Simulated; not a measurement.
# BaY2Si2: from a guess to a relaxed structure

Aim: relax a trial structure of BaY2Si2 and see where it ends.

Program: an electronic-structure code. Level of theory: DFT PBE, scalar-relativistic, plane waves, PAW. These are calculated values, not measurements.

## Step 1: The system as given

The structure is hexagonal, space group P6mm (No. 183). The conventional cell has a = 4.801 Å, b = 4.801 Å, c = 6.295 Å, α = 90.00°, β = 90.00°, γ = 120.00°. Ba (site symmetry 6mm) is surrounded by 6 Si at 2.81 Å. Y (site symmetry 3m) has 3 Y at 2.77 Å and 1 Si at 2.83 Å in its first shell of neighbours. Si (site symmetry 3m) has 3 Si at 2.77 Å and 3 Ba at 2.81 Å and 1 Y at 2.83 Å in its first shell of neighbours.

Coordinates:

```xyz
5
Lattice="4.8011 0.0000 0.0000 -2.4006 4.1579 0.0000 0.0000 0.0000 6.2948" Properties=species:S:1:pos:R:3 pbc="T T T"
Ba    0.0000    0.0000    4.4975
Y     0.0000    2.7719    2.1271
Y     2.4006    1.3860    2.1271
Si    0.0000    2.7719    4.9596
Si    2.4006    1.3860    4.9596
```

The cell is invented: random cell by space group and Wyckoff sites (P6mm, No. 183). The dimensions are guesses.

## Step 2: A first look at the guess

The input, input.yaml:

```yaml
crystal:
  lattice:
    - [4.80113599, 0.0, 0.0]
    - [-2.400568, 4.15790574, 0.0]
    - [0.0, 0.0, 6.29477603]
  atoms:
    - { symbol: Ba, position: [0.0, 0.0, 0.71448669] }
    - { symbol: "Y", position: [0.33333333, 0.66666667, 0.33791558] }
    - { symbol: "Y", position: [0.66666667, 0.33333333, 0.33791558] }
    - { symbol: Si, position: [0.33333333, 0.66666667, 0.78789835] }
    - { symbol: Si, position: [0.66666667, 0.33333333, 0.78789835] }
basis:
  ecutwfc: 420
kpoints:
  mp_grid: { grid: [6, 6, 4] }
hamiltonian:
  xc: pbe
scf:
  occupations: { method: gaussian, width: 0.1 }
  lower_state_search: "off"
output:
  forces: true
  stress: true
  eigenvalues: true
```

The run is started by

```console
> dft run input.yaml --threads 1 --pin off --max-ram 2560MiB --backend cpu --events-out ev --progress --plain --runs-dir out
```

Log:

```text
[... 36 lines left out ...]
SCF 1 converged in 8 iterations: F = -14913.136745 eV  dr2 = 1.11e-8
SCF converged after 8 iterations
Free energy (F): -14913.136745 eV
Harris-Foulkes:  -14913.136745 eV  (|F-HF|=1.96e-9)
Internal energy: -14913.109681 eV  (E = F + TS)
E sigma→0 (E₀):  -14913.123213 eV
Entropy (-TS):   -0.027064 eV (-5.413 meV/atom)
Fermi energy:    10.257917 eV
--- Per-component energies (eV) ---
  E_band       = -213.713384
  E_kinetic    = 878.808161
  E_local      = -1757.948786  (includes V_loc(G=0)·N_el)
  E_nonlocal   = 215.322006
  E_hartree    = 617.290344
  E_xc         = -631.662267
  E_vxc        = -636.363839  (∫ρ·V_xc dr)
  E_paw        = -11903.011998  (= ΣΔE_a)
  E_vpaw       = -148.109476  (= ΣTr[D̂ρ^β])
  E_aug_tail   = 0.000018  (compensation charges beyond the density's cutoff)
  E_ewald      = -2331.907160
  E_smearing   = -0.027064  (= −TS)
  E_closure    = 0.000000  (closes the sum)
  Σ components = -14913.136745   (vs F -14913.136745, Δ=0.00e0)
--- Forces (eV/Å), atoms counted from 1 ---
  atom   1  Ba     0.00000000     0.00000000    -0.10188836
  atom   2  Y      0.00000000     0.00000000    -1.50114418
  atom   3  Y     -0.00000000    -0.00000000    -1.50114418
  atom   4  Si     0.00000000     0.00000000     1.55205997
  atom   5  Si    -0.00000000    -0.00000000     1.55205997
  max |Σ_I F_I| component: 5.68e-5 eV/Å
--- Stress (GPa, compression-positive) ---
       21.108120      -0.000000       0.000000
       -0.000000      21.108120       0.000000
        0.000000       0.000000      -1.750997
  P = ⅓ Tr σ = 13.4884 GPa (134.884 kbar)
--- Band table (eV; the first three rows and the last of 21) ---
  k-point 0: bands = ["-32.5730", "-32.0130", "-16.9699", "-13.3267", "-13.3267", "-12.5271", "-12.0043", "-11.7483", "-11.7483", "-2.8356", "-2.8356", "-2.3466", "0.8166", "5.9252", "6.2940", "6.2940", "7.3115", "8.1657", "10.4405", "10.4405", "10.8531", "10.8531", "11.2698", "12.1301", "12.1301"]
  k-point 1: bands = ["-32.5730", "-32.0130", "-16.9703", "-13.3267", "-13.3267", "-12.5267", "-12.0047", "-11.7483", "-11.7483", "-2.8361", "-2.8361", "-2.3624", "0.9021", "6.0351", "6.2337", "6.2337", "6.8607", "8.2699", "10.6779", "10.6779", "10.8104", "10.8104", "11.3380", "11.8915", "12.5775"]
  k-point 2: bands = ["-32.5730", "-32.0130", "-16.9707", "-13.3267", "-13.3267", "-12.5263", "-12.0052", "-11.7482", "-11.7482", "-2.8366", "-2.8366", "-2.3779", "0.9922", "6.1569", "6.1773", "6.1773", "6.4777", "8.3959", "10.5512", "10.5512", "10.7558", "11.3222", "11.3222", "12.3610", "12.4366"]
  k-point 20: bands = ["-32.3004", "-32.3004", "-16.9304", "-13.5468", "-12.5438", "-12.5438", "-12.2771", "-12.2771", "-11.4642", "-3.4601", "-3.4601", "-2.2350", "3.7281", "3.7281", "6.5061", "7.4779", "7.4779", "8.6577", "10.3486", "10.8882", "10.8882", "10.9894", "10.9894", "11.8759", "11.8759"]
```

It took 8.9 s on 1 thread of Intel Xeon Platinum 8259CL at 2.50GHz (Skylake/Cascade Lake), shared host; peak memory 0.44 GiB.

From the probe: pressure 13.5 GPa, largest force 1.55 eV/Å, gap on this mesh none (metal). A cheap, loose relaxation comes first.

## Step 3: Coarse relaxation

input.yaml, as its differences from that of step 2:

```diff
@@ -24 +24,6 @@
   eigenvalues: true
+relax:
+  adjacent_minimum: "off"
+  f_tol: 0.04
+  max_steps: 70
+  cell: { stress_tol: 0.4 }
```

The run is started by

```console
> dft run input.yaml --threads 1 --pin off --max-ram 2560MiB --backend cpu --events-out ev --progress --plain --runs-dir out
```

Log:

```text
Warning: RAYON_NUM_THREADS=1 ignored (pool sized by the plan → 1); use --threads N
Engine: dft, x86_64-unknown-linux-gnu
Pseudopotentials: kind: paw
Pseudopotential: Ba, paw, valence charge 10, recommended cutoff 420 eV (normal), Ba.paw
Pseudopotential: Y, paw, valence charge 11, recommended cutoff 420 eV (normal), Y.paw
Pseudopotential: Si, paw, valence charge 4, recommended cutoff 420 eV (normal), Si.paw
Functional definition: PBE
  parameter kappa = 0.804
  parameter beta = 0.06672455060314922
  exchange = pbe_x(kappa = kappa, mu = beta*pi^2/3)
  correlation = pbe_c(beta = beta)
Crystal: 5 atoms, lattice volume = 125.661 Å³
Basis set: ecut = 420 eV, 2421 PW (Γ), exchange–correlation on 72×72×90 points (8 copies of the dense FFT grid, shifted against one another)
Bands: 25, of which v1, the nominal top of the filled ones, is band 20 counted from 1 (19 counted from 0)
Symmetry: 12 space group operations
Space group: P6mm (ITA 183), of the structure as read, at distance tolerance 5.0e-5 Å
k-points: 21 of 144 (time reversal used)
Non-local potential: Ba, projectors of the file, l = 0: 3, l = 1: 2, l = 2: 2, l = 3: 2
Non-local potential: Y, projectors of the file, l = 0: 3, l = 1: 2, l = 2: 2, l = 3: 1
Non-local potential: Si, projectors of the file, l = 0: 2, l = 1: 2, l = 2: 2
PAW form: soft (Blöchl's): semilocal exchange-correlation on the pseudo side does not see the compensation charge
PAW one-centre angular grid: Ba, 194 points (default); XC on 64 Gauss nodes
PAW one-centre angular grid: Y, 590 points (default); XC on 64 Gauss nodes
PAW one-centre angular grid: Si, 110 points (default); XC on 64 Gauss nodes
Initial density: superposition of atomic densities (neutral atoms: chi_scale 0, normalization atom), corrected by the library's trained network
Initial wavefunctions: pseudopotential atomic-orbital guess
Functional: x = pbe(κ = 0.804, μ = 0.2195149727645171), c = pbe(β = 0.06672455060314922)
SCF iter   1: F=—  HF=-14913.188127 eV  |F-HF|=—  |Δ(HF+E_count)|=         —  Δρ=8.02e-3  dr2=4.06e-1  ethr=1.77e-3  ⟨swp⟩=6.4  Hψ=2726  notcnv=0
preconditioner: auto → Kerker (q_TF=auto, 2.254 Å⁻¹)  [metal: Δε(μ)=0.048 eV  Ē_g=6.752 eV  σ=0.100 eV  W_gap=0.26  n_scr=22 (ndim 8)  ℏωp=15.5 eV  f_vac=0.000  D(μ)=5.04/eV (n_scr^D=40)]
SCF iter   2: F=—  HF=-14913.143777 eV  |F-HF|=—  |Δ(HF+E_count)|=   4.44e-2  Δρ=3.70e-3  dr2=4.29e-2  ethr=1.02e-3  ⟨swp⟩=1.1  Hψ=700  notcnv=0
SCF iter   3: F=—  HF=-14913.137730 eV  |F-HF|=—  |Δ(HF+E_count)|=   6.05e-3  Δρ=1.51e-3  dr2=5.50e-3  ethr=1.07e-4  ⟨swp⟩=1.1  Hψ=519  notcnv=0
SCF iter   4: F=—  HF=-14913.136754 eV  |F-HF|=—  |Δ(HF+E_count)|=   9.76e-4  Δρ=2.99e-4  dr2=2.13e-4  ethr=1.38e-5  ⟨swp⟩=2.5  Hψ=766  notcnv=0  defer=1
SCF iter   5: F=—  HF=-14913.136741 eV  |F-HF|=—  |Δ(HF+E_count)|=   1.30e-5  Δρ=7.91e-5  dr2=1.45e-5  ethr=5.33e-7  ⟨swp⟩=2.2  Hψ=856  notcnv=0  defer=1
SCF iter   6: F=—  HF=-14913.136745 eV  |F-HF|=—  |Δ(HF+E_count)|=   3.98e-6  Δρ=2.44e-5  dr2=1.48e-6  ethr=3.63e-8  ⟨swp⟩=1.8  Hψ=641  notcnv=0  defer=1
SCF iter   7: F=—  HF=-14913.136745 eV  |F-HF|=—  |Δ(HF+E_count)|=   2.16e-7  Δρ=5.81e-6  dr2=1.06e-7  ethr=3.71e-9  ⟨swp⟩=2.0  Hψ=606  notcnv=0  defer=1
SCF iter   8: F=-14913.136745 eV  HF=-14913.136745 eV  |F-HF|=1.91e-9  |Δ(HF+E_count)|=   8.52e-9  Δρ=1.76e-6  dr2=1.10e-8  ethr=2.50e-10  ⟨swp⟩=6.0  Hψ=2170  notcnv=0
SCF 1 converged in 8 iterations: F = -14913.136745 eV  dr2 = 1.10e-8
relax step   1: F+E_penalty+E_count = -14913.13674503 eV  Δ(F+E_penalty+E_count) = +0.000e0 eV  max|allowed force component| = 1.552e0 eV/Å  Δτ_max = 0.0000 Å  P = +13.488 GPa  Ω = 125.661 Å³  (8 SCF iters, dr2 threshold 1.00e-7 eV, accepted)
Crystal: 5 atoms, lattice volume = 136.667 Å³
Basis set: ecut = 420 eV, 2715 PW (Γ), exchange–correlation on 72×72×90 points (8 copies of the dense FFT grid, shifted against one another)
Initial density: handed on by an earlier stage of this run
Initial wavefunctions: those handed on with the density
iter 1 solved again at ethr=2.35e-3 eV; its pass at ethr=3.10e-3 eV (dr2=9.38e-1 eV) is discarded
SCF iter   1: F=—  HF=-14915.200833 eV  |F-HF|=—  |Δ(HF+E_count)|=         —  Δρ=1.18e-2  dr2=9.43e-1  ethr=2.35e-3  ⟨swp⟩=1.5  Hψ=3570  notcnv=0
preconditioner: auto → Kerker (q_TF=auto, 2.223 Å⁻¹)  [metal: Δε(μ)=0.077 eV  Ē_g=6.572 eV  σ=0.100 eV  W_gap=0.40  n_scr=22 (ndim 8)  ℏωp=14.9 eV  f_vac=0.000  D(μ)=5.25/eV (n_scr^D=40)]
SCF iter   2: F=—  HF=-14915.078043 eV  |F-HF|=—  |Δ(HF+E_count)|=   1.23e-1  Δρ=7.15e-3  dr2=3.85e-1  ethr=2.35e-3  ⟨swp⟩=1.7  Hψ=544  notcnv=0
SCF iter   3: F=—  HF=-14914.999000 eV  |F-HF|=—  |Δ(HF+E_count)|=   7.90e-2  Δρ=1.27e-3  dr2=4.14e-3  ethr=9.63e-4  ⟨swp⟩=2.7  Hψ=916  notcnv=0
SCF iter   4: F=—  HF=-14914.998016 eV  |F-HF|=—  |Δ(HF+E_count)|=   9.84e-4  Δρ=6.08e-4  dr2=1.02e-3  ethr=1.03e-5  ⟨swp⟩=2.1  Hψ=929  notcnv=0
SCF iter   5: F=—  HF=-14914.997914 eV  |F-HF|=—  |Δ(HF+E_count)|=   1.02e-4  Δρ=1.52e-4  dr2=8.85e-5  ethr=2.55e-6  ⟨swp⟩=2.2  Hψ=720  notcnv=0
SCF iter   6: F=—  HF=-14914.997906 eV  |F-HF|=—  |Δ(HF+E_count)|=   7.89e-6  Δρ=5.81e-5  dr2=1.11e-5  ethr=2.21e-7  ⟨swp⟩=2.0  Hψ=829  notcnv=0
SCF iter   7: F=—  HF=-14914.997908 eV  |F-HF|=—  |Δ(HF+E_count)|=   1.83e-6  Δρ=1.47e-5  dr2=5.45e-7  ethr=2.77e-8  ⟨swp⟩=2.2  Hψ=931  notcnv=0
SCF iter   8: F=-14914.997908 eV  HF=-14914.997908 eV  |F-HF|=1.31e-8  |Δ(HF+E_count)|=   1.82e-7  Δρ=4.10e-6  dr2=3.33e-8  ethr=1.25e-9  ⟨swp⟩=7.1  Hψ=2781  notcnv=0
SCF 2 converged in 8 iterations: F = -14914.997908 eV  dr2 = 3.33e-8
relax step   2: F+E_penalty+E_count = -14914.99790839 eV  Δ(F+E_penalty+E_count) = -1.861e0 eV  max|allowed force component| = 8.119e-1 eV/Å  Δτ_max = 0.1201 Å  P = +6.474 GPa  Ω = 136.667 Å³  energy of the carried Pulay correction = -6.106e-4 eV  (8 SCF iters, dr2 threshold 5.00e-7 eV, accepted)
Crystal: 5 atoms, lattice volume = 142.991 Å³
Basis set: ecut = 420 eV, 2785 PW (Γ), exchange–correlation on 72×72×90 points (8 copies of the dense FFT grid, shifted against one another)
iter 1 solved again at ethr=1.00e-3 eV; its pass at ethr=3.10e-3 eV (dr2=4.01e-1 eV) is discarded
SCF iter   1: F=—  HF=-14916.244571 eV  |F-HF|=—  |Δ(HF+E_count)|=         —  Δρ=1.01e-2  dr2=4.08e-1  ethr=1.00e-3  ⟨swp⟩=2.0  Hψ=4060  notcnv=0
preconditioner: auto → Kerker (q_TF=auto, 2.206 Å⁻¹)  [metal: Δε(μ)=0.052 eV  Ē_g=6.550 eV  σ=0.100 eV  W_gap=0.27  n_scr=22 (ndim 8)  ℏωp=14.6 eV  f_vac=0.000  D(μ)=5.24/eV (n_scr^D=40)]
SCF iter   2: F=—  HF=-14916.181745 eV  |F-HF|=—  |Δ(HF+E_count)|=   6.28e-2  Δρ=6.02e-3  dr2=1.70e-1  ethr=1.00e-3  ⟨swp⟩=2.2  Hψ=758  notcnv=0
SCF iter   3: F=—  HF=-14916.146998 eV  |F-HF|=—  |Δ(HF+E_count)|=   3.47e-2  Δρ=1.13e-3  dr2=2.35e-3  ethr=4.25e-4  ⟨swp⟩=2.0  Hψ=895  notcnv=0
SCF iter   4: F=—  HF=-14916.147217 eV  |F-HF|=—  |Δ(HF+E_count)|=   2.18e-4  Δρ=3.52e-4  dr2=4.93e-4  ethr=5.89e-6  ⟨swp⟩=2.6  Hψ=992  notcnv=0
SCF iter   5: F=—  HF=-14916.147146 eV  |F-HF|=—  |Δ(HF+E_count)|=   7.05e-5  Δρ=1.44e-4  dr2=1.37e-4  ethr=1.23e-6  ⟨swp⟩=2.4  Hψ=892  notcnv=0
SCF iter   6: F=—  HF=-14916.147123 eV  |F-HF|=—  |Δ(HF+E_count)|=   2.26e-5  Δρ=5.29e-5  dr2=1.24e-5  ethr=3.44e-7  ⟨swp⟩=2.1  Hψ=825  notcnv=0
SCF iter   7: F=—  HF=-14916.147123 eV  |F-HF|=—  |Δ(HF+E_count)|=   2.17e-7  Δρ=1.57e-5  dr2=8.48e-7  ethr=3.10e-8  ⟨swp⟩=2.1  Hψ=922  notcnv=0
SCF iter   8: F=-14916.147123 eV  HF=-14916.147123 eV  |F-HF|=1.00e-7  |Δ(HF+E_count)|=   1.20e-9  Δρ=5.45e-6  dr2=1.58e-7  ethr=1.25e-9  ⟨swp⟩=8.5  Hψ=3265  notcnv=0
SCF 3 converged in 8 iterations: F = -14916.147123 eV  dr2 = 1.58e-7
relax step   3: F+E_penalty+E_count = -14916.14712309 eV  Δ(F+E_penalty+E_count) = -1.149e0 eV  max|allowed force component| = 9.306e-2 eV/Å  Δτ_max = 0.1007 Å  P = +4.252 GPa  Ω = 142.991 Å³  energy of the carried Pulay correction = -9.389e-4 eV  (8 SCF iters, dr2 threshold 5.00e-7 eV, accepted)
[... 12 lines left out ...]
relax step   4: F+E_penalty+E_count = -14916.59533347 eV  Δ(F+E_penalty+E_count) = -4.482e-1 eV  max|allowed force component| = 3.007e-1 eV/Å  Δτ_max = 0.0240 Å  P = +2.637 GPa  Ω = 151.527 Å³  energy of the carried Pulay correction = -1.359e-3 eV  (7 SCF iters, dr2 threshold 5.00e-7 eV, accepted)
[... 12 lines left out ...]
relax step   5: F+E_penalty+E_count = -14916.82584177 eV  Δ(F+E_penalty+E_count) = -2.305e-1 eV  max|allowed force component| = 2.956e-1 eV/Å  Δτ_max = 0.1875 Å  P = +0.576 GPa  Ω = 163.195 Å³  energy of the carried Pulay correction = -1.893e-3 eV  (7 SCF iters, dr2 threshold 5.00e-7 eV, accepted)
[... 12 lines left out ...]
relax step   6: F+E_penalty+E_count = -14916.87896593 eV  Δ(F+E_penalty+E_count) = -5.312e-2 eV  max|allowed force component| = 1.008e-1 eV/Å  Δτ_max = 0.2000 Å  P = +0.178 GPa  Ω = 165.029 Å³  energy of the carried Pulay correction = -1.973e-3 eV  (7 SCF iters, dr2 threshold 5.00e-7 eV, accepted)
[... 12 lines left out ...]
relax step   7: F+E_penalty+E_count = -14916.88623516 eV  Δ(F+E_penalty+E_count) = -7.269e-3 eV  max|allowed force component| = 8.632e-3 eV/Å  Δτ_max = 0.1018 Å  P = -0.053 GPa  Ω = 166.418 Å³  energy of the carried Pulay correction = -2.033e-3 eV  (7 SCF iters, dr2 threshold 5.00e-7 eV, accepted)
Basis set: ecut = 420 eV, 3307 PW (Γ), exchange–correlation on 80×80×80 points (8 copies of the dense FFT grid, shifted against one another)
Initial wavefunctions: pseudopotential atomic-orbital guess (no wavefunctions were taken with the density)
iter 1 solved again at ethr=6.28e-7 eV; its pass at ethr=3.10e-3 eV (dr2=2.51e-4 eV) is discarded
SCF iter   1: F=—  HF=-14916.914769 eV  |F-HF|=—  |Δ(HF+E_count)|=         —  Δρ=4.80e-4  dr2=7.75e-5  ethr=6.28e-7  ⟨swp⟩=3.0  Hψ=4096  notcnv=0
preconditioner: auto → Kerker (q_TF=auto, 2.151 Å⁻¹)  [metal: Δε(μ)=0.003 eV  Ē_g=6.281 eV  σ=0.100 eV  W_gap=0.02  n_scr=20 (ndim 8)  ℏωp=13.5 eV  f_vac=0.000  D(μ)=4.74/eV (n_scr^D=28)]
SCF iter   2: F=—  HF=-14916.914956 eV  |F-HF|=—  |Δ(HF+E_count)|=   1.87e-4  Δρ=2.55e-4  dr2=2.06e-5  ethr=1.94e-7  ⟨swp⟩=2.8  Hψ=863  notcnv=0
SCF iter   3: F=—  HF=-14916.915031 eV  |F-HF|=—  |Δ(HF+E_count)|=   7.47e-5  Δρ=1.22e-5  dr2=1.16e-7  ethr=5.14e-8  ⟨swp⟩=2.1  Hψ=910  notcnv=0
SCF iter   4: F=—  HF=-14916.915031 eV  |F-HF|=—  |Δ(HF+E_count)|=   1.11e-7  Δρ=1.52e-6  dr2=5.94e-9  ethr=2.90e-10  ⟨swp⟩=2.0  Hψ=935  notcnv=0
SCF iter   5: F=-14916.915031 eV  HF=-14916.915031 eV  |F-HF|=4.46e-10  |Δ(HF+E_count)|=  7.29e-10  Δρ=5.39e-7  dr2=1.28e-9  ethr=8.00e-12  ⟨swp⟩=4.7  Hψ=1978  notcnv=0
SCF 8 converged in 5 iterations: F = -14916.915031 eV  dr2 = 1.28e-9
relax step   8: F+E_penalty+E_count = -14916.91503080 eV  Δ(F+E_penalty+E_count) = -2.880e-2 eV  max|allowed force component| = 8.641e-3 eV/Å  Δτ_max = 0.0000 Å  P = +0.152 GPa  Ω = 166.418 Å³  stress off target by 2.36e-1 GPa  SCF on the basis re-selected at this cell (its energy is not comparable with the rows above)  (5 SCF iters)
basis re-selected at this cell: Δ(F+E_penalty+E_count) = -2.880e-2 eV, ΔP = +0.205 GPa vs the last step (what re-selecting the basis moved, of the pressure what is left beyond the Pulay correction that the steps carried, after the strain that the cell walked since its last selection, with what the two solves' SCF thresholds leave and, on support functions, any second-order correction that the steps lacked; it is no measure of the basis error at this ecutwfc). The dense FFT grid was sized anew with the basis: this SCF ran on 40×40×40 points, the steps before it on 36×36×45, so part of this shift can come from that change (see relax.cell in the input reference). This SCF's stress stands 2.36e-1 GPa from its target on what of the cell is left free (relax.cell.stress_tol is 4.00e-1 GPa) and its largest allowed force component is 8.64e-3 eV/Å (relax.f_tol is 4.00e-2 eV/Å): within both
SCF converged after 5 iterations
Free energy (F): -14916.915031 eV
Harris-Foulkes:  -14916.915031 eV  (|F-HF|=4.46e-10)
Internal energy: -14916.891362 eV  (E = F + TS)
E sigma→0 (E₀):  -14916.903197 eV
Entropy (-TS):   -0.023669 eV (-4.734 meV/atom)
Fermi energy:    7.208398 eV
--- Per-component energies (eV) ---
  E_band       = -335.441289
  E_kinetic    = 852.557473
  E_local      = -1848.290165  (includes V_loc(G=0)·N_el)
  E_nonlocal   = 210.315940
  E_hartree    = 609.233400
  E_xc         = -621.542100
  E_vxc        = -622.310001  (∫ρ·V_xc dr)
  E_paw        = -11900.979497  (= ΣΔE_a)
  E_vpaw       = -146.181349  (= ΣTr[D̂ρ^β])
  E_aug_tail   = 0.000019  (compensation charges beyond the density's cutoff)
  E_ewald      = -2218.186433
  E_smearing   = -0.023669  (= −TS)
  E_closure    = 0.000000  (closes the sum)
  Σ components = -14916.915031   (vs F -14916.915031, Δ=0.00e0)
--- Forces (eV/Å), atoms counted from 1 ---
  atom   1  Ba    -0.00000000     0.00000000     0.00864269
  atom   2  Y      0.00000000     0.00000000    -0.00191359
  atom   3  Y      0.00000000     0.00000000    -0.00191359
  atom   4  Si     0.00000000     0.00000000    -0.00240261
  atom   5  Si    -0.00000000    -0.00000000    -0.00240261
  max |Σ_I F_I| component: 1.03e-5 eV/Å
--- Stress (GPa, compression-positive) ---
        0.236007       0.000000       0.000000
        0.000000       0.236007      -0.000000
        0.000000      -0.000000      -0.015610
  P = ⅓ Tr σ = 0.1521 GPa (1.521 kbar)
--- Band table (eV; the first three rows and the last of 21) ---
  k-point 0: bands = ["-35.6585", "-35.5833", "-20.6209", "-15.8908", "-15.8908", "-15.5743", "-15.5256", "-15.5256", "-15.4774", "-5.9250", "-5.9250", "-5.8414", "-1.0344", "1.4978", "4.8267", "4.8267", "5.0659", "5.8501", "7.6593", "7.6593", "7.7427", "7.7427", "8.3134", "8.7221", "8.7221"]
  k-point 1: bands = ["-35.6584", "-35.5833", "-20.6208", "-15.8906", "-15.8906", "-15.5775", "-15.5255", "-15.5255", "-15.4800", "-5.9246", "-5.9246", "-5.8557", "-0.8353", "1.7376", "4.3485", "4.6552", "4.6552", "6.0067", "7.0385", "7.5620", "7.5620", "8.1070", "8.1070", "8.2584", "8.2584"]
  k-point 2: bands = ["-35.6584", "-35.5833", "-20.6207", "-15.8905", "-15.8905", "-15.5807", "-15.5255", "-15.5255", "-15.4826", "-5.9241", "-5.9241", "-5.8698", "-0.6022", "2.0334", "3.6934", "4.5120", "4.5120", "6.1137", "6.2431", "7.4615", "7.4615", "8.0336", "8.0336", "8.3213", "8.3213"]
  k-point 20: bands = ["-35.6210", "-35.6210", "-20.6188", "-15.9355", "-15.7101", "-15.7101", "-15.5322", "-15.5322", "-15.4783", "-5.9992", "-5.9992", "-5.8577", "0.6557", "0.6557", "4.1821", "4.5997", "4.5997", "6.8139", "6.8139", "6.8395", "7.4148", "7.4148", "8.3091", "8.8455", "8.8455"]
--- Relaxed structure (7 steps of the walk, 7 accepted, 1 SCFs on fresh bases) ---
  F+E_penalty+E_count = -14916.91503080 eV   max|allowed force component| = 8.641e-3 eV/Å   (the final SCF, on the basis selected at the relaxed cell)
  cell:  # Å, volume = 166.4185 Å³
    - [5.793754026228563, 3.4835769621465384e-9, 9.884242791674559e-34]
    - [-2.896877016131148, 5.017538168250519, 5.68764384023414e-33]
    - [1.2959244315717616e-33, 9.358893949405409e-33, 5.724674239063525]
  atoms:
    - { symbol: Ba, position: [1.162267749028301e-34, -2.8100625030714366e-34, 0.7915966687758408] }
    - { symbol: Y, position: [0.33333333333333326, 0.6666666666666665, 0.2935761702917268] }
    - { symbol: Y, position: [0.6666666666666666, 0.3333333333333333, 0.2935761702917268] }
    - { symbol: Si, position: [0.33333333333333326, 0.6666666666666665, 0.7936827703203526] }
    - { symbol: Si, position: [0.6666666666666666, 0.3333333333333333, 0.7936827703203526] }
```

Wall time 90 s (1 thread of Intel Xeon Platinum 8259CL at 2.50GHz (Skylake/Cascade Lake), shared host); peak memory 0.47 GiB.

Step by step:

```csv
step,energy from step 1 (eV/cell),largest force component (eV/Å),pressure (GPa),volume (Å³)
1,0.0000,1.5521,13.49,125.66
2,-1.8612,0.8119,6.47,136.67
3,-3.0104,0.0931,4.25,142.99
4,-3.4586,0.3007,2.64,151.53
5,-3.6891,0.2956,0.58,163.20
6,-3.7422,0.1008,0.18,165.03
7,-3.7495,0.0086,-0.05,166.42
8,-3.7783,0.0086,0.15,166.42
```

Step 1 is the start. Step 8 repeats the geometry before it on a plane-wave basis chosen anew for that cell, so its energy need not be comparable with the rows above.

|  | before | after | change |
| --- | --- | --- | --- |
| a (Å) | 4.801 | 5.794 | +20.7 % |
| b (Å) | 4.801 | 5.794 | +20.7 % |
| c (Å) | 6.295 | 5.725 | -9.1 % |
| volume (Å³/atom) | 25.13 | 33.28 | +32.4 % |
| shortest distance (Å) | 2.772 | 2.862 | +3.2 % |
| space group (0.01 Å) | P6mm | P6mm | same |

The run keeps the 12 symmetry operations of the start, so it could not have lowered the symmetry.

[end of part 1 of 2]
